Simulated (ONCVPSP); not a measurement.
# An ONCV potential for Th, from input to tests

Do these settings give a usable potential? It is generated, then checked for transferability, scattering, ghosts and hardness.

Method: ONCVPSP 4.0.1.1 (patched build), PBEsol, scalar-relativistic.

## (1) Settings

Typed settings, in words:

```
element                 : thorium (Th, Z = 90)
type                    : optimised norm-conserving Vanderbilt (ONCV)
frozen core             : [Xe] 4f14 5d10
valence charge          : 12
reference configuration : 6s2 6p6 6d2 7s2
partial waves           : 6s+7s: rc 2.90 bohr, ncon 4, nbas 8, qcut 3.4 1/bohr, 2 projectors; 6p: rc 2.15 bohr, ncon 3, nbas 6, qcut 3.5 1/bohr, 1 projector; 6d: rc 3.85 bohr, ncon 4, nbas 8, qcut 4.4 1/bohr, 1 projector; f scattering state at 0.03 Ha: rc 3.00 bohr, ncon 4, nbas 8, qcut 3.8 1/bohr, 2 projectors, debl 0.8 Ha
local potential         : polynomial inside 1.85 bohr (lpopt 5, dvloc0 6 Ha)
core correction         : Teter function, fcfact 1.75, rcfact 1.75
```

The outer shells as boxes (Hund's rule for the drawing; the calculation is spin-unpolarised):

```
[Xe] core
4f [↑↓][↑↓][↑↓][↑↓][↑↓][↑↓][↑↓]
5d [↑↓][↑↓][↑↓][↑↓][↑↓]
6s [↑↓]
6p [↑↓][↑↓][↑↓]
6d [↑ ][↑ ][  ][  ][  ]
7s [↑↓]
```

## (2) Generating the potential

Input file Th.dat:

```
# ATOM AND REFERENCE CONFIGURATION
# atsym  z   nc   nv     iexc    psfile
  Th 90.00   13    4  -116133      upf
#
#   n    l    f
    1    0    2.00
    2    0    2.00
    2    1    6.00
    3    0    2.00
    3    1    6.00
    3    2   10.00
    4    0    2.00
    4    1    6.00
    4    2   10.00
    4    3   14.00
    5    0    2.00
    5    1    6.00
    5    2   10.00
    6    0    2.00
    6    1    6.00
    6    2    2.00
    7    0    2.00
#
# PSEUDOPOTENTIAL AND OPTIMIZATION
# lmax
    3
#
#   l,   rc,      ep,       ncon, nbas, qcut
    0    2.90    0.00    4    8    3.40
    1    2.15    0.00    3    6    3.50
    2    3.85    0.00    4    8    4.40
    3    3.00    0.03    4    8    3.80
#
# LOCAL POTENTIAL
# lloc, lpopt,  rc(5),   dvloc0
    4    5    1.85    6.00
#
# VANDERBILT-KLEINMAN-BYLANDER PROJECTORs
# l, nproj, debl
    0    2    3.40
    1    1    3.30
    2    1    2.90
    3    2    0.80
#
# MODEL CORE CHARGE
# icmod, fcfact, rcfact
    3    1.75    1.75
#
# LOG DERIVATIVE ANALYSIS
# epsh1, epsh2, depsh
   -3.00    5.00    0.02
#
# OUTPUT GRID
# rlmax, drl
    6.00    0.01
#
# TEST CONFIGURATIONS
# ncnf
    4
# nvcnf
#   n    l    f
    4
    6    0    2.00
    6    1    6.00
    6    2    2.00
    7    0    1.00
#
    4
    6    0    2.00
    6    1    6.00
    6    2    2.00
    7    0    0.00
#
    4
    6    0    2.00
    6    1    6.00
    6    2    1.00
    7    0    0.00
#
    5
    6    0    2.00
    6    1    6.00
    6    2    2.00
    7    0    0.00
    7    1    2.00
#
```

Run with:

```bash
oncvpsp.x < Th.dat > Th.out
```

Output in Th.out (without the consistency checks and plot data):

```text
ONCVPSP  (Optimized Norm-Conservinng Vanderbilt PSeudopotential)
scalar-relativistic version 4.0.1.1, modified

#   n    l    f        energy (Ha)
    1    0    2.00    -4.0434546E+03
    2    0    2.00    -7.4979952E+02
    2    1    6.00    -6.2721707E+02
    3    0    2.00    -1.8791723E+02
    3    1    6.00    -1.5371177E+02
    3    2   10.00    -1.2310572E+02
    4    0    2.00    -4.7233401E+01
    4    1    6.00    -3.6055056E+01
    4    2   10.00    -2.4490748E+01
    4    3   14.00    -1.2106444E+01
    5    0    2.00    -1.0408628E+01
    5    1    6.00    -7.0003985E+00
    5    2   10.00    -3.3393878E+00
    6    0    2.00    -1.6888519E+00
    6    1    6.00    -8.5806932E-01
    6    2    2.00    -1.1402577E-01
    7    0    2.00    -1.6345139E-01

Reference configufation results
  iterations    23
  all-electron total energy (Ha)   -2.64410482D+04

Begin loop to  construct optimized pseudo wave functions
and semi-local pseudopoentials for all angular momenta

Calculating optimized projector #   1

 for l=   0

    Fraction of norm inside rc  0.989224
    Optimizing pswf for qcut=   3.41 a_B^-1,  ecut=   5.80 Ha
    Residual kinetic energy error=  2.80D-05 Ha

    Energy error per electron        Cutoff
         Ha          eV             Ha
         0.01000     0.27211        2.12
         0.00100     0.02721        2.83
         0.00010     0.00272        4.29
         0.00001     0.00027       14.70

Calculating optimized projector #   2

 for l=   0

    Fraction of norm inside rc  0.182076
    Optimizing pswf for qcut=   3.41 a_B^-1,  ecut=   5.80 Ha
    Residual kinetic energy error=  2.04D-04 Ha

    Energy error per electron        Cutoff
         Ha          eV             Ha
         0.01000     0.27211        1.90
         0.00100     0.02721        3.07
         0.00010     0.00272        8.60
         0.00001     0.00027       25.81

Calculating optimized projector #   1

 for l=   1

    Fraction of norm inside rc  0.706333
    Optimizing pswf for qcut=   3.50 a_B^-1,  ecut=   6.13 Ha
    Residual kinetic energy error=  2.76D-03 Ha

    Energy error per electron        Cutoff
         Ha          eV             Ha
         0.01000     0.27211        3.30
         0.00100     0.02721       14.95
         0.00010     0.00272       32.75
         0.00001     0.00027       66.35

Calculating optimized projector #   1

 for l=   2

    Fraction of norm inside rc  0.758759
    Optimizing pswf for qcut=   4.40 a_B^-1,  ecut=   9.66 Ha
    Residual kinetic energy error=  2.47D-09 Ha

    Energy error per electron        Cutoff
         Ha          eV             Ha
         0.01000     0.27211        3.28
         0.00100     0.02721        4.66
         0.00010     0.00272        5.88
         0.00001     0.00027        6.86

WARNING wellstate: localized bound state found for n= 5 l= 3
WARNING this state with energy -0.14106523
WARNING will be used for the first projector

   Wellstate for l =  3  n =  7
     eigenvalue =   0.6589
     asymptotic potential =   1.1589
     half-point radius =  7.7843

Calculating optimized projector #   1

 for l=   3

    Fraction of norm inside rc  0.941510
    Optimizing pswf for qcut=   3.80 a_B^-1,  ecut=   7.22 Ha
    Residual kinetic energy error=  3.98D-02 Ha

    Energy error per electron        Cutoff
         Ha          eV             Ha
         0.01000     0.27211       16.44
         0.00100     0.02721       29.32
         0.00010     0.00272       37.58
         0.00001     0.00027       56.79

Calculating optimized projector #   2

 for l=   3

    Fraction of norm inside rc  0.151860
    Optimizing pswf for qcut=   3.80 a_B^-1,  ecut=   7.22 Ha
    Residual kinetic energy error=  5.22D-02 Ha

    Energy error per electron        Cutoff
         Ha          eV             Ha
         0.01000     0.27211        9.92
         0.00100     0.02721       32.62
         0.00010     0.00272       38.18
         0.00001     0.00027       45.56

Construct Vanderbilt / Kleinmman-Bylander projectors

B matrix Hermiticity error, ll=   0
   1   2    1.4430E-04

  Orthonormal projector coefficients  1.0320E+00 -8.6506E-01

B matrix Hermiticity error, ll=   3
   1   2   -6.9604E-05

  Orthonormal projector coefficients -4.0681E+00 -2.2207E+00

Model core correction analysis
  based on d2Exc/dn_idn_j

d2excae - all-electron derivatives

   -2.358063D-02   -1.899571D-02   -5.734165D-03   -1.721176D-03
   -1.899573D-02   -2.029395D-02   -1.033131D-02   -3.273859D-03
   -5.734179D-03   -1.033125D-02   -1.567637D-02   -1.415665D-02
   -1.721169D-03   -3.273592D-03   -1.415363D-02   -2.046409D-02

d2excps - pseudofunction derivatives with no core correction

   -4.324529D-02   -2.412391D-02   -6.865668D-03   -3.981947D-03
   -2.412549D-02   -2.361114D-02   -1.129055D-02   -3.786861D-03
   -6.865991D-03   -1.129055D-02   -1.563790D-02   -1.420662D-02
   -3.982932D-03   -3.786612D-03   -1.420359D-02   -2.068303D-02

rms 2nd derivative error    5.394004E-03

rmatch, rhocmatch    1.3663    2.6374

Teter function model core charge with specified parameters

d2excps - pseudofunction derivatives with core correction

   -2.859835D-02   -1.743565D-02   -5.415170D-03   -2.687573D-03
   -1.743586D-02   -1.842123D-02   -9.648145D-03   -3.354467D-03
   -5.415166D-03   -9.647983D-03   -1.487692D-02   -1.412542D-02
   -2.687647D-03   -3.354178D-03   -1.412247D-02   -2.061191D-02

rms 2nd derivative error    1.525461E-03

Pseudoatom total energy  -36.661587

Diagnostic tests using Vanderbilt-Kleinman-Bylander pseudopotentials
  1 or more projectors used as specified by nproj input data

   l    rcore       rmatch      e in        delta e   norm test  slope test

   0   2.9032408   2.9913895  -1.6888519   0.0000006   1.0001614   1.0001488
   0   2.9032408   2.9913895  -0.1634514   0.0000002   1.0000137   1.0000098

   1   2.1527025   2.2180633  -0.8580693   0.0000678   1.0000115   1.0001325

   2   3.8688878   3.9863556  -0.1140258  -0.0000001   0.9999996   1.0000022

   3   3.0093378   3.1007078  -0.1410652  -0.0000019   1.0001254   1.0001246
   3   3.0093378   3.1007078   0.6589348   0.0000067   1.0000962   1.0000962

 Testing for bound ghosts
   n   l    E NL Schr. Eq   E Basis Diag.   E Cutoff

   1   0       -1.688851       -1.688839     31.58
   2   0       -0.163451       -0.160145     31.58

   2   1       -0.858002       -0.857591     21.41

   3   2       -0.114026       -0.113718     17.27

   4   3       -0.141067       -0.141005     43.06

 Testing for highly-localized positive-energy ghosts
       l    <radius>/rc     E Basis Diag.   E Cutoff

Test configuration 0

   n   l     f        eae           eps        diff
   1   0  2.0000-4043.45462757
   2   0  2.0000 -749.79951678
   2   1  6.0000 -627.21707231
   3   0  2.0000 -187.91722871
   3   1  6.0000 -153.71177180
   3   2 10.0000 -123.10571625
   4   0  2.0000  -47.23340115
   4   1  6.0000  -36.05505643
   4   2 10.0000  -24.49074794
   4   3 14.0000  -12.10644432
   5   0  2.0000  -10.40862770
   5   1  6.0000   -7.00039851
   5   2 10.0000   -3.33938779
   6   0  2.0000   -1.68885195   -1.68885138    5.70D-07
   6   1  6.0000   -0.85806932   -0.85800154    6.78D-05
   6   2  2.0000   -0.11402577   -0.11402589   -1.25D-07
   7   0  2.0000   -0.16345139   -0.16345114    2.45D-07

    Total energies and differences
      AE_ref= -2.64410482D+04  AE_tst= -2.64410482D+04  dif=  0.00D+00
      PS_ref= -3.66615870D+01  PS_tst= -3.66615870D+01  dif=  3.55D-14
      PSP excitation error= -3.55D-14

Test configuration 1

   n   l     f        eae           eps        diff
   1   0  2.0000-4043.67835733
   2   0  2.0000 -750.02241200
   2   1  6.0000 -627.43996843
   3   0  2.0000 -188.14020555
   3   1  6.0000 -153.93474940
   3   2 10.0000 -123.32863621
   4   0  2.0000  -47.45640830
   4   1  6.0000  -36.27804975
   4   2 10.0000  -24.71371584
   4   3 14.0000  -12.32941610
   5   0  2.0000  -10.63139687
   5   1  6.0000   -7.22305271
   5   2 10.0000   -3.56173409
   6   0  2.0000   -1.91049961   -1.91226104   -1.76D-03
   6   1  6.0000   -1.07912492   -1.07891043    2.14D-04
   6   2  2.0000   -0.31908940   -0.31870654    3.83D-04
   7   0  1.0000   -0.34929832   -0.34953839   -2.40D-04

    Total energies and differences
      AE_ref= -2.64410482D+04  AE_tst= -2.64407935D+04  dif=  2.55D-01
      PS_ref= -3.66615870D+01  PS_tst= -3.64067068D+01  dif=  2.55D-01
      PSP excitation error= -1.80D-04

Test configuration 2

   n   l     f        eae           eps        diff
   1   0  2.0000-4043.93598506
   2   0  2.0000 -750.27895290
   2   1  6.0000 -627.69650509
   3   0  2.0000 -188.39678286
   3   1  6.0000 -154.19132394
   3   2 10.0000 -123.58514972
   4   0  2.0000  -47.71292640
   4   1  6.0000  -36.53453403
   4   2 10.0000  -24.97015760
   4   3 14.0000  -12.58585816
   5   0  2.0000  -10.88731499
   5   1  6.0000   -7.47872304
   5   2 10.0000   -3.81683841
   6   0  2.0000   -2.16371921   -2.16835612   -4.64D-03
   6   1  6.0000   -1.33001293   -1.32990965    1.03D-04
   6   2  2.0000   -0.54745499   -0.54694002    5.15D-04

    Total energies and differences
      AE_ref= -2.64410482D+04  AE_tst= -2.64403451D+04  dif=  7.03D-01
      PS_ref= -3.66615870D+01  PS_tst= -3.59574775D+01  dif=  7.04D-01
      PSP excitation error= -9.37D-04

Test configuration 3

   n   l     f        eae           eps        diff
   1   0  2.0000-4044.29274873
   2   0  2.0000 -750.63746680
   2   1  6.0000 -628.05497258
   3   0  2.0000 -188.75445440
   3   1  6.0000 -154.54895962
   3   2 10.0000 -123.94303685
   4   0  2.0000  -48.06961302
   4   1  6.0000  -36.89110331
   4   2 10.0000  -25.32669211
   4   3 14.0000  -12.94233770
   5   0  2.0000  -11.24178564
   5   1  6.0000   -7.83251484
   5   2 10.0000   -4.16963741
   6   0  2.0000   -2.50873230   -2.51222422   -3.49D-03
   6   1  6.0000   -1.66353050   -1.66404061   -5.10D-04
   6   2  1.0000   -0.83996406   -0.84150651   -1.54D-03

    Total energies and differences
      AE_ref= -2.64410482D+04  AE_tst= -2.64396538D+04  dif=  1.39D+00
      PS_ref= -3.66615870D+01  PS_tst= -3.52658249D+01  dif=  1.40D+00
      PSP excitation error= -1.29D-03

Test configuration 4

   n   l     f        eae           eps        diff
   1   0  2.0000-4043.55051990
   2   0  2.0000 -749.89477641
   2   1  6.0000 -627.31226498
   3   0  2.0000 -188.01281256
   3   1  6.0000 -153.80734817
   3   2 10.0000 -123.20123712
   4   0  2.0000  -47.32910242
   4   1  6.0000  -36.15073750
   4   2 10.0000  -24.58640260
   4   3 14.0000  -12.20211250
   5   0  2.0000  -10.50406969
   5   1  6.0000   -7.09564704
   5   2 10.0000   -3.43422538
   6   0  2.0000   -1.78311448   -1.78063505    2.48D-03
   6   1  6.0000   -0.95016373   -0.94518936    4.97D-03
   6   2  2.0000   -0.18523159   -0.18163059    3.60D-03
   7   1  2.0000   -0.08761752   -0.08814017   -5.23D-04

    Total energies and differences
      AE_ref= -2.64410482D+04  AE_tst= -2.64407998D+04  dif=  2.48D-01
      PS_ref= -3.66615870D+01  PS_tst= -3.64171912D+01  dif=  2.44D-01
      PSP excitation error=  4.06D-03
```

It took 8 s on 1 thread of Neoverse-N1, shared host.

The projector energies used in the f channel were -0.141, 0.659 Ha; the program set a typed value aside.

All-electron and pseudo partial waves u(r) = r·R(r), from the program's wave files:

```
r (bohr)    6s AE   6s PS    6p AE   6p PS
   0.192   0.1585  0.2059   0.0895  0.0239
   0.385  -0.0648  0.3985   0.0666  0.0953
   0.578  -0.5469  0.5644  -0.4420  0.2081
   0.770  -0.1401  0.6934  -0.3278  0.3462
   0.962   0.4442  0.7804   0.0842  0.4885
   1.155   0.8290  0.8228   0.4751  0.6167
   1.348   0.9746  0.8214   0.7305  0.7202
   1.540   0.9554  0.7820   0.8493  0.7939
   1.732   0.8495  0.7136   0.8673  0.8289
   1.925   0.7101  0.6257   0.8210  0.8112
   2.118   0.5698  0.5280   0.7401  0.7401
   2.310   0.4450  0.4295   0.6460  0.6460
   2.502   0.3405  0.3369   0.5508  0.5508
   2.695   0.2563  0.2560   0.4614  0.4614
   2.888   0.1907  0.1907   0.3817  0.3817
   3.080   0.1409  0.1409   0.3131  0.3131
   3.272   0.1034  0.1034   0.2550  0.2550
   3.465   0.0754  0.0754   0.2062  0.2062
   3.658   0.0547  0.0547   0.1660  0.1660
   3.850   0.0396  0.0396   0.1332  0.1332
   4.043   0.0286  0.0286   0.1064  0.1065
   4.235   0.0206  0.0206   0.0849  0.0849
   4.428   0.0148  0.0148   0.0675  0.0675
   4.620   0.0106  0.0106   0.0536  0.0536
   4.812   0.0076  0.0076   0.0425  0.0425
   5.005   0.0054  0.0054   0.0335  0.0335
```

Densities times 4π (e/bohr³); a dash where the program caps the true core:

```
r (bohr)  pseudo valence  true core  model core
   0.192           2.711          –       4.522
   0.578           2.931          –       3.833
   0.962           3.045          –       2.744
   1.348            2.61      2.929       1.633
   1.732           1.875       0.32      0.7958
   2.118            1.03    0.03402      0.3037
   2.502          0.4979   0.003688     0.08563
   2.888          0.2609  0.0004013     0.01516
   3.272          0.1534  4.496e-05    0.001052
   3.658         0.09678  5.059e-06   1.401e-05
   4.043         0.06298  5.642e-07   9.421e-05
   4.428         0.04115      1e-07   2.299e-05
   4.812         0.02671          0   9.317e-08
```

## (3) The configuration tests of the same run

The tests as a table, with energies relative to 6s2 6p6 6d2 7s2.

| valence configuration | charge | ΔE all-electron (eV) | error AE − PS (meV) |
| --- | --- | --- | --- |
| 6s2 6p6 6d2 7s1 | +1 | 6.931 | -4.9 |
| 6s2 6p6 6d2 7s0 | +2 | 19.134 | -25 |
| 6s2 6p6 6d1 7s0 | +3 | 37.946 | -35 |
| 6s2 6p6 6d2 7s0 7p2 | 0 | 6.761 | +110 |

## (4) Does it scatter like the atom?

Taken from the files of the generation run. The phase is arctan(r·R′/R) of the radial function R, unwrapped, with energies in Ha. A pole is an energy at which the radial function vanishes at the test radius. The pseudo phase is shifted by a multiple of π to meet the all-electron one at the reference energy. Levels narrower than the energy grid can be missing from the poles. The last column is the largest difference on the grid between −0.5 and +0.5 Ha.

| channel | radius (bohr) | reference (Ha) | poles AE | poles PS | window around the reference with phases within 0.05 rad (Ha) | largest difference near zero (rad) |
| --- | --- | --- | --- | --- | --- | --- |
| s | 2.94 | -0.16 | -1.64, 1.50 | -1.64, 1.34, 3.49 | below 1.7 | 0.004 |
| p | 2.18 | -0.86 | 0.16 | 0.09, 4.00 | below 0.8 | 0.021 |
| d | 3.92 | -0.11 | 0.06, 1.66, 4.18 | 0.05, 1.54, 3.82 | below 0.5 | 0.010 |
| f | 3.05 | -0.14 | -0.07, 1.94 | -0.07, 2.02 | below 2.5 | 0.001 |

Phases (rad) along the scan:

```
E (Ha)    p AE    p PS    d AE    d PS
 -2.98   1.238   1.230   1.452   1.452
 -2.54   1.157   1.146   1.440   1.440
 -2.10   0.994   0.976   1.425   1.425
 -1.66   0.531   0.499   1.402   1.402
 -1.22  -0.645  -0.656   1.364   1.364
 -0.78  -1.250  -1.250   1.283   1.283
 -0.34  -1.454  -1.459   0.815   0.814
  0.10  -1.559  -1.573  -1.623  -1.625
  0.54  -1.634  -1.665  -2.403  -2.502
  0.98  -1.703  -1.773  -4.455  -4.492
  1.42  -1.784  -1.986  -4.659  -4.682
  1.86  -1.910  -2.873  -4.754  -4.793
  2.30  -2.179  -4.203  -4.887  -5.110
  2.74  -2.985  -4.494  -6.425  -7.559
  3.18  -3.990  -4.604  -7.683  -7.768
  3.62  -4.338  -4.669  -7.792  -7.832
  4.06  -4.479  -4.718  -7.842  -7.879
  4.50  -4.554  -4.764  -7.884  -7.937
  4.94  -4.603  -4.816  -7.940  -8.104
```

## (5) Plane-wave cutoff and ghosts

From the same output: the cutoffs (Ha) at which the residual kinetic energy of the hardest occupied pseudo-wave falls to 1 and 0.1 mHa per electron are 15 Ha and 33 Ha.

The program's own ghost test: no bound ghost flagged; no localised positive-energy state flagged.

Cutoff (Ha) at which the first wave of each channel reaches a given error (Ha per electron):

```
  error     s     p    d     f
1.0e-02   2.1   3.3  3.3  16.4
3.2e-03   2.5   5.2  4.0  26.4
1.0e-03   2.8  14.9  4.7  29.3
3.2e-04   3.4  23.4  5.3  31.4
1.0e-04   4.3  32.7  5.9  37.6
3.2e-05   5.7  46.6  6.4  45.7
1.0e-05  14.7  66.4  6.9  56.8
```

## (6) Results

```
                                                quantity                              value
  cutoffs for 1 and 0.1 mHa per electron, occupied waves                    15 Ha and 33 Ha
                                            bound ghosts                         none found
                                          GHOST(+) flags                 none at low energy
                            largest test error (AE − PS)  +110 meV, for 6s2 6p6 6d2 7s0 7p2
largest phase difference near zero energy, channels read                          0.021 rad
 rms error of d²Exc/dn², without and with the model core                  5.39 and 1.53 mHa
                 projector energies reset by the program                f: -0.141, 0.659 Ha
```

By total energies transferability is poor: the largest error is 110 meV on 6.8 eV, for 6s2 6p6 6d2 7s0 7p2. The potential is soft on the atom at that tolerance: the looser tolerance needs 15 Ha. At the looser tolerance the 6p wave is the slowest; 6d needs 5 Ha. That counts occupied waves only; other projectors can need more. It is free of bound ghosts as far as tested. Near zero energy the phases of the channels with partial waves agree within 0.021 rad. All of this concerns the isolated atom, not yet a solid.
